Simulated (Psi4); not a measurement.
# Si3NH9 (trisilylamine) at MP2/cc-pVTZ (density fitting with cc-pvdz-jkfit, density fitting for correlation, sweep point 2)

What is the vertical singlet–triplet gap of Si3NH9 (trisilylamine) at MP2/cc-pVTZ (density fitting with cc-pvdz-jkfit, density fitting for correlation, sweep point 2)? 

The calculation is run with Psi4 1.11.

2 further runs of the same task are left out: 2 set aside as unsound or not needed. Runs told in other sessions of the task aren't counted.

## (1) Starting point

The species is Si3NH9 (13 atoms), meant as a singlet with charge 0. As SMILES, `[SiH3]N([SiH3])[SiH3]`. The coordinates come from a PBE0-D4/def2-TZVP relaxation.

Bond lengths: Si1–N2 1.735 Å, N2–Si3 1.735 Å, N2–Si4 1.735 Å, Si1–H5 1.488 Å, Si1–H6 1.487 Å, Si1–H7 1.487 Å, Si3–H8 1.487 Å, Si3–H9 1.487 Å, Si3–H10 1.488 Å, Si4–H11 1.487 Å, Si4–H12 1.488 Å, Si4–H13 1.487 Å. Some angles: Si1–N2–Si3 120.0°, Si1–N2–Si4 120.0°, Si3–N2–Si4 120.0°, N2–Si1–H5 107.2°, N2–Si1–H6 111.4°, N2–Si1–H7 111.4°, N2–Si3–H8 111.4°, N2–Si3–H9 111.4°, N2–Si3–H10 107.2°, N2–Si4–H11 111.4°.

## (2) The energy at MP2/cc-pVTZ (density fitting with cc-pvdz-jkfit, density fitting for correlation, sweep point 2)

Contents of input.in:

```
memory 1600 MB

molecule geom {
  Si    -0.98161824     2.72258512    -1.54173306
  N     -0.00130391    -0.00017008     0.00066140
  Si     1.48317045     0.21176271     2.91694345
  Si    -0.50189236    -2.93457460    -1.37471906
  H     -2.16961346     1.92614115    -3.96220766
  H     -2.85868320     4.14930945    -0.01358713
  H      1.18268510     4.42859207    -2.08888436
  H      0.03811578    -1.14834877     4.90593689
  H      4.07825574    -0.86139386     2.82865545
  H      1.63038011     2.94013039     3.57951923
  H     -3.23857484    -3.42707502    -1.77689058
  H      0.53972468    -4.86625264     0.38257505
  H      0.79933525    -3.14070592    -3.85630741
  units au
  symmetry c1
}

set {
  reference       rhf
  puream          true
  scf_type        df
  num_frozen_docc 16
  df_basis_scf    cc-pvdz-jkfit
}

energy("mp2/cc-pVTZ")
```

Launch:

```
$ psi4 -n 1 input.in input.out
```

input.out:

```text
[...]
  Running in c1 symmetry.
[...]
  Nuclear repulsion =  292.486262596805659
[...]
  Multiplicity = 1
[...]
  Nalpha       = 29
  Nbeta        = 29
[...]
    Number of basis functions: 258
[...]
   @DF-RHF iter   1:  -926.46489906940928   -4.85405e-01   1.94348e-03 DIIS/ADIIS
[...]
   @DF-RHF iter  10:  -926.61465210292749   -1.00044e-11   1.75957e-09 DIIS
[...]
    Orbital Energies [Eh]
    ---------------------
    Doubly Occupied:
       1A    -68.794314     2A    -68.794308     3A    -68.794301
       4A    -15.535105     5A     -6.140129     6A     -6.140121
       7A     -6.140116     8A     -4.246761     9A     -4.246755
      10A     -4.246749    11A     -4.246448    12A     -4.246412
      13A     -4.246406    14A     -4.246216    15A     -4.246207
      16A     -4.246202    17A     -1.132753    18A     -0.745500
      19A     -0.745493    20A     -0.672831    21A     -0.553494
      22A     -0.553486    23A     -0.546889    24A     -0.484339
      25A     -0.484310    26A     -0.477616    27A     -0.477604
      28A     -0.469070    29A     -0.397286
[...]
  @DF-RHF Final Energy:  -926.61465210292749
   => Energetics <=
    Nuclear Repulsion Energy =            292.4862625968056591
    One-Electron Energy =               -1865.6073871984629022
    Two-Electron Energy =                 646.5064724987298632
    Total Energy =                       -926.6146521029274936
[...]
 Multipole Moments:
 ------------------------------------------------------------------------------------
     Multipole            Electronic (a.u.)      Nuclear  (a.u.)        Total (a.u.)
 ------------------------------------------------------------------------------------
 L = 1.  Multiply by 2.5417464519 to convert [e a0] to [Debye]
 Dipole X            :         -0.0016579            0.0019030            0.0002451
 Dipole Y            :         -0.0006992            0.0005445           -0.0001547
 Dipole Z            :          0.0018145           -0.0015026            0.0003118
 Magnitude           :                                                    0.0004257
[...]
```

It took 7.5 s on 1 thread of AMD EPYC 9R45 (Zen 5), shared host; peak memory 0.67 GiB.

## (3) The triplet at the same level

Contents of h9nsi3.inp:

```
memory 1600 mb

molecule {
  0 3
  Si    -0.98161824     2.72258512    -1.54173306
  N     -0.00130391    -0.00017008     0.00066140
  Si     1.48317045     0.21176271     2.91694345
  Si    -0.50189236    -2.93457460    -1.37471906
  H     -2.16961346     1.92614115    -3.96220766
  H     -2.85868320     4.14930945    -0.01358713
  H      1.18268510     4.42859207    -2.08888436
  H      0.03811578    -1.14834877     4.90593689
  H      4.07825574    -0.86139386     2.82865545
  H      1.63038011     2.94013039     3.57951923
  H     -3.23857484    -3.42707502    -1.77689058
  H      0.53972468    -4.86625264     0.38257505
  H      0.79933525    -3.14070592    -3.85630741
  units au
  symmetry c1
}

set globals {
  basis           cc-pVTZ
  reference       uhf
  puream          true
  scf_type        df
  num_frozen_docc 16
  df_basis_scf    cc-pvdz-jkfit
  maxiter         100
}

e = energy('mp2')
```

Launch:

```
$ psi4 h9nsi3.inp h9nsi3.out -n 1
```

h9nsi3.out:

```text
[...]
  Running in c1 symmetry.
[...]
  Nuclear repulsion =  292.486262596805659
[...]
  Multiplicity = 3
[...]
  Nalpha       = 30
  Nbeta        = 28
[...]
    Number of basis functions: 258
[...]
   @DF-UHF iter   1:  -926.19036140661728   -2.10868e-01   1.74443e-03 ADIIS/DIIS
[...]
   @DF-UHF iter  14:  -926.38425864766532   -1.20508e-10   6.14629e-09 DIIS
[...]
   @S^2 Observed:                2.013201454E+00
[...]
    Orbital Energies [Eh]
    ---------------------
    Alpha Occupied:
       1A    -68.808697     2A    -68.808691     3A    -68.808690
       4A    -15.671139     5A     -6.156713     6A     -6.156703
       7A     -6.156699     8A     -4.265023     9A     -4.264965
      10A     -4.264960    11A     -4.262401    12A     -4.262397
      13A     -4.262371    14A     -4.262252    15A     -4.262239
      16A     -4.262235    17A     -1.291991    18A     -0.802435
      19A     -0.802421    20A     -0.703599    21A     -0.681700
      22A     -0.613820    23A     -0.613809    24A     -0.500312
      25A     -0.500296    26A     -0.499933    27A     -0.499913
      28A     -0.476361    29A     -0.473559    30A     -0.102902
    Alpha Virtual:
[...]
  @DF-UHF Final Energy:  -926.38425864766532
   => Energetics <=
    Nuclear Repulsion Energy =            292.4862625968056591
    One-Electron Energy =               -1863.8302937078765353
    Two-Electron Energy =                 644.9597724634054430
    Total Energy =                       -926.3842586476653196
  UHF NO Occupations:
  HONO-2 :   28  A 1.9972778
  HONO-1 :   29  A 1.0000000
  HONO-0 :   30  A 1.0000000
  LUNO+0 :   31  A 0.0027222
  LUNO+1 :   32  A 0.0010747
[...]
 Multipole Moments:
 ------------------------------------------------------------------------------------
     Multipole            Electronic (a.u.)      Nuclear  (a.u.)        Total (a.u.)
 ------------------------------------------------------------------------------------
 L = 1.  Multiply by 2.5417464519 to convert [e a0] to [Debye]
 Dipole X            :         -0.0020159            0.0019030           -0.0001129
 Dipole Y            :         -0.0005960            0.0005445           -0.0000515
 Dipole Z            :          0.0014057           -0.0015026           -0.0000969
 Magnitude           :                                                    0.0001575
[...]
```

Run time: 11 s. Hardware: 1 thread of AMD EPYC 9R45 (Zen 5), shared host; peak memory 0.67 GiB.

## (4) Results

Level: MP2/cc-pVTZ (density fitting with cc-pvdz-jkfit, density fitting for correlation, sweep point 2), 16 core orbitals frozen.

| quantity | value |
| --- | --- |
| singlet: total energy | -927.20918 Eh |
| singlet: HOMO energy (Hartree–Fock orbitals) | -10.81 eV |
| singlet: LUMO energy (Hartree–Fock orbitals) | 3.01 eV |
| singlet: HOMO–LUMO gap (Hartree–Fock orbitals) | 13.82 eV |
| singlet: correlation energy (16 core orbitals frozen) | -594.5 mEh |
| triplet: total energy | -926.96843 Eh |
| triplet: HOMO energy (Hartree–Fock orbitals) (highest over α and β) | -2.80 eV |
| triplet: LUMO energy (Hartree–Fock orbitals) (lowest over α and β) | -1.30 eV |
| triplet: correlation energy (16 core orbitals frozen) | -584.2 mEh |
| triplet: ⟨S²⟩ of the reference determinant | 2.013 |
| vertical energy of the triplet above the singlet | 6.551 eV |

In words: At this shape the triplet lies 6.55 eV (632 kJ/mol) above the singlet.
